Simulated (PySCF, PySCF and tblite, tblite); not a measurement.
# C₆H₈N₂O: a path driven as a shift of bonds, and NMR exchange, part 2 of 2

PySCF and tblite. Atoms count from 0. The steps go on from the part before.

## Step 12: Shieldings, end: BP86/pcSseg-1

The job: settings as JSON, then the geometry in Å.

```
{"job": {"kind": "nmr", "xc": "BP86", "basis": "pcSseg-1", "pop": false}, "charge": 0, "multiplicity": 1}
C     -2.620389    -0.518729    -0.114126
C     -1.777711     0.615061     0.462781
C     -0.309558     0.345881     0.393979
C      0.537510     0.360767    -0.733754
C      1.787405     0.001915    -0.247411
C      3.075790    -0.154793    -0.915501
O      3.256988     0.019170    -2.094418
N      1.615569    -0.199150     1.087627
N      0.375013    -0.000161     1.489343
H     -2.381110    -0.696289    -1.173905
H     -3.694238    -0.288123    -0.045447
H     -2.437855    -1.457581     0.430049
H     -2.037738     0.782233     1.518410
H     -1.997950     1.552756    -0.073197
H      0.298463     0.599551    -1.766914
H      3.916879    -0.458902    -0.237138
H      2.322398    -0.466226     1.762051
```

Standard output:

```text
coarse grid: 14688 points
cycle   1  E = -417.8388292034  dE =  1.391e+00  |g| = 9.740e-01  |ddm| = 3.957e+00
cycle   2  E = -415.8643571649  dE =  1.974e+00  |g| = 2.977e+00  |ddm| = 6.885e+00
cycle   3  E = -417.9888392320  dE = -2.124e+00  |g| = 4.433e-01  |ddm| = 6.424e+00
cycle   4  E = -418.0143784875  dE = -2.554e-02  |g| = 3.504e-01  |ddm| = 8.357e-01
cycle   5  E = -418.0389621295  dE = -2.458e-02  |g| = 1.568e-01  |ddm| = 3.899e-01
cycle   6  E = -418.0444095836  dE = -5.447e-03  |g| = 3.480e-02  |ddm| = 1.478e-01
cycle   7  E = -418.0446792451  dE = -2.697e-04  |g| = 1.486e-02  |ddm| = 4.551e-02
cycle   8  E = -418.0447316256  dE = -5.238e-05  |g| = 4.916e-03  |ddm| = 1.831e-02
cycle   9  E = -418.0447363663  dE = -4.741e-06  |g| = 1.891e-03  |ddm| = 4.850e-03
final grid: 143416 points
cycle  10  E = -418.1277246412  dE = -5.715e-05  |g| = 9.581e-03  |ddm| = 5.609e-02
cycle  11  E = -418.1276077791  dE =  1.169e-04  |g| = 2.572e-02  |ddm| = 3.036e-02
cycle  12  E = -418.1277393193  dE = -1.315e-04  |g| = 3.953e-03  |ddm| = 2.733e-02
cycle  13  E = -418.1277431143  dE = -3.795e-06  |g| = 8.222e-04  |ddm| = 4.505e-03
cycle  14  E = -418.1277432062  dE = -9.181e-08  |g| = 4.982e-04  |ddm| = 9.779e-04
cycle  15  E = -418.1277432366  dE = -3.045e-08  |g| = 1.238e-04  |ddm| = 5.344e-04
cycle  16  E = -418.1277432404  dE = -3.806e-09  |g| = 3.581e-05  |ddm| = 1.441e-04
cycle  17  E = -418.1277432407  dE = -2.603e-10  |g| = 1.527e-05  |ddm| = 4.393e-05
converged SCF energy = -418.1277432407

GIAO shielding tensors (ppm)
atom      isotropic    diamagn.    paramagn.     s11        s22        s33       span
  0 C      160.580     246.199     -85.618    147.919    154.492    179.329     31.410
  1 C      153.153     246.523     -93.370    141.139    150.853    167.467     26.328
  2 C       21.453     256.190    -234.737    -42.394     -7.142    113.894    156.288
  3 C       70.896     254.994    -184.098     -3.693     56.476    159.903    163.596
  4 C       35.422     259.568    -224.146    -24.635     18.316    112.585    137.220
  5 C        4.928     240.733    -235.805    -77.410      6.979     85.215    162.625
  6 O     -311.154     398.624    -709.777   -933.115   -371.265    370.918   1304.033
  7 N       42.338     331.531    -289.193    -49.364     54.597    121.781    171.144
  8 N      -82.296     327.549    -409.845   -331.971    -73.205    158.287    490.259
  9 H       30.094      30.168      -0.073     25.749     29.349     35.186      9.437
 10 H       29.960      26.706       3.254     26.054     26.912     36.915     10.861
 11 H       30.134      29.554       0.580     26.255     28.923     35.224      8.970
 12 H       28.531      29.305      -0.774     24.160     27.858     33.574      9.414
 13 H       28.648      29.834      -1.186     24.840     27.461     33.643      8.802
 14 H       24.420      33.975      -9.555     21.695     24.026     27.539      5.844
 15 H       21.272      24.566      -3.295     18.227     21.425     24.163      5.936
 16 H       22.279      33.455     -11.176     17.618     23.002     26.218      8.600
```

Wall time 41 s (1 thread of Arm Neoverse V1, shared host); peak memory 0.72 GiB.

In short: HOMO -6.18 eV, LUMO -2.83 eV; dipole 1.98 D.

## Step 13: The path in numbers

The job: settings as JSON, then the geometry in Å.

```
{"job": {"smiles": "CCc1cc(C=O)n[nH]1", "charge": 0, "mult": 1, "motion": "shift", "what": "1,2-shift in an azole", "atoms": [16, 8, 7], "drives": [{"terms": [["d", [16, 8], 1], ["d", [16, 7], -1]], "neg": true, "n": 14}], "study": "path", "level": {"kind": "nmr", "xc": "BP86", "basis": "pcSseg-1"}, "fields": [80, 250, 300], "first": 4, "seed": 158, "refine": {"xc": "PBE0", "basis": "def2-SVP"}, "kind": "path"}, "charge": 0, "multiplicity": 1}
C     -2.482363    -0.593183     0.095948
C     -1.635669     0.634843     0.441677
C     -0.186347     0.344855     0.274474
C      0.662570     0.497102    -0.795743
C      1.908192    -0.007100    -0.353979
C      3.162382    -0.090151    -1.082278
O      3.333504     0.271510    -2.219785
N      1.811155    -0.437272     0.903577
N      0.559347    -0.221852     1.257782
H     -2.305609    -0.893741    -0.933656
H     -3.538764    -0.367432     0.215542
H     -2.231288    -1.429192     0.745109
H     -1.833035     0.936513     1.473365
H     -1.909724     1.461197    -0.215359
H      0.449456     0.909325    -1.759282
H      3.978740    -0.532051    -0.480616
H      0.250455    -0.471340     2.185702
```

Standard output:

```text
stationary points (kcal/mol above the start)
  n  kind          group   xTB      DFT    lowest mode
  0  minimum      C1       0.00     0.00      30.7
  1  saddle       C1      47.40    48.58   -1614.3
  2  minimum      C1       0.87     1.60      34.5

GFN2-xTB energies: T/K, barrier G, reaction G (kcal/mol), k forward, k back (1/s)
 150.00    43.14     0.69   4.31e-51   4.35e-50
 200.00    43.13     0.69   3.06e-35   1.75e-34
 250.00    43.12     0.70   1.05e-25   4.25e-25
 298.15    43.11     0.70   1.56e-19   5.06e-19
 350.00    43.10     0.70   8.97e-15   2.44e-14
 400.00    43.08     0.69    2.4e-11   5.76e-11
 500.00    43.06     0.69   1.57e-06   3.13e-06

PBE0-D3(BJ)/def2-SVP energies: T/K, barrier G, reaction G (kcal/mol), k forward, k back (1/s)
 150.00    49.37     1.98   3.69e-60   2.84e-57
 200.00    49.36     1.99   4.85e-42   7.18e-40
 250.00    49.35     1.99    3.8e-31   2.08e-29
 298.15    49.33     1.99   4.28e-24   1.23e-22
 350.00    49.32     1.99   1.17e-18   2.03e-17
 400.00    49.31     1.99   9.56e-15   1.16e-13
 500.00    49.29     1.98   2.98e-09   2.19e-08

BP86/pcSseg-1 + D3(BJ) energies: T/K, barrier G, reaction G (kcal/mol), k forward, k back (1/s)
 150.00    44.32     1.42   8.31e-53   9.59e-51
 200.00    44.31     1.42   1.59e-36   5.65e-35
 250.00    44.30     1.42   9.81e-27   1.72e-25
 298.15    44.29     1.42   2.14e-20   2.37e-19
 350.00    44.27     1.42   1.65e-15   1.28e-14
 400.00    44.26     1.42   5.47e-12   3.27e-11
 500.00    44.24     1.41   4.79e-07   1.99e-06
```

Barriers by level (kcal/mol; entropies in cal/(mol K)). Zero-point and thermal terms come from xTB in every row. ΔG‡ leaves symmetry out; the rate counts one path; effective ΔG‡, where given, is the barrier that would give that rate by Eyring's equation alone:

```tsv
level	ΔE‡	with zero-point	ΔH‡	ΔS‡	ΔG‡ (298 K)	ΔE of reaction	k at 298 K (1/s)	effective ΔG‡
GFN2-xTB	47.40	43.17	43.20	0.3	43.11	0.87	1.6e-19	43.11
PBE0-D3(BJ)/def2-SVP	53.62	49.39	49.42	0.3	49.33	2.17	4.3e-24	49.33
BP86/pcSseg-1 + D3(BJ)	48.58	44.35	44.37	0.3	44.29	1.60	2.1e-20	44.29
```

Sites that the driver pairs across this motion, and where their lines would merge (no couplings; faster rotations or exchange between molecules can average them sooner):

```tsv
nucleus	sites: shielding (ppm)	proton frequency (MHz)	spread (Hz)	coalescence (K)	lines at 298 K
$^{15}$N	N7: -85.8; N7 (end): 42.3	300	3896	above 800	–
$^{15}$N	N8: 36.9; N8 (end): -82.3	300	3627	above 800	–
$^{13}$C	C2: 33.5; C2 (end): 21.5	300	910	above 800	–
$^{13}$C	C5: -6.7; C5 (end): 4.9	300	878	above 800	–
$^{13}$C	C4: 25.6; C4 (end): 35.4	300	740	above 800	–
$^{13}$C	C1: 156.6; C1 (end): 153.2	300	262	above 800	–
$^{13}$C	C3: 72.6; C3 (end): 70.9	300	128	above 800	–
$^{17}$O	O6: -313.8; O6 (end): -311.2	300	106	above 800	–
```

Rows that set an atom against itself at the end compare its shielding in the two forms.

Lines of quadrupolar nuclei are broad, so their coalescence could hardly be seen.

## Step 14: Results

What follows sums up all 2 parts.

| quantity | value |
| --- | --- |
| barrier (BP86/pcSseg-1 + D3(BJ)) | ΔE‡ 48.6, ΔG‡(298 K) 44.3 kcal/mol |
| barrier (GFN2-xTB) | ΔE‡ 47.4 kcal/mol |
| rate at 298 K | 2.1e-20 s⁻¹ |
| end of the path | 1.6 kcal/mol from the start |

DFT puts the top 48.6 kcal/mol above the start (xTB: 47.4); the rate from the DFT barrier is 2.1e-20 s⁻¹ at 298 K. An error of 1.4 kcal/mol changes that rate tenfold. The moving atom is hydrogen and the barrier is narrow, so tunnelling, which is left out, should speed the exchange.
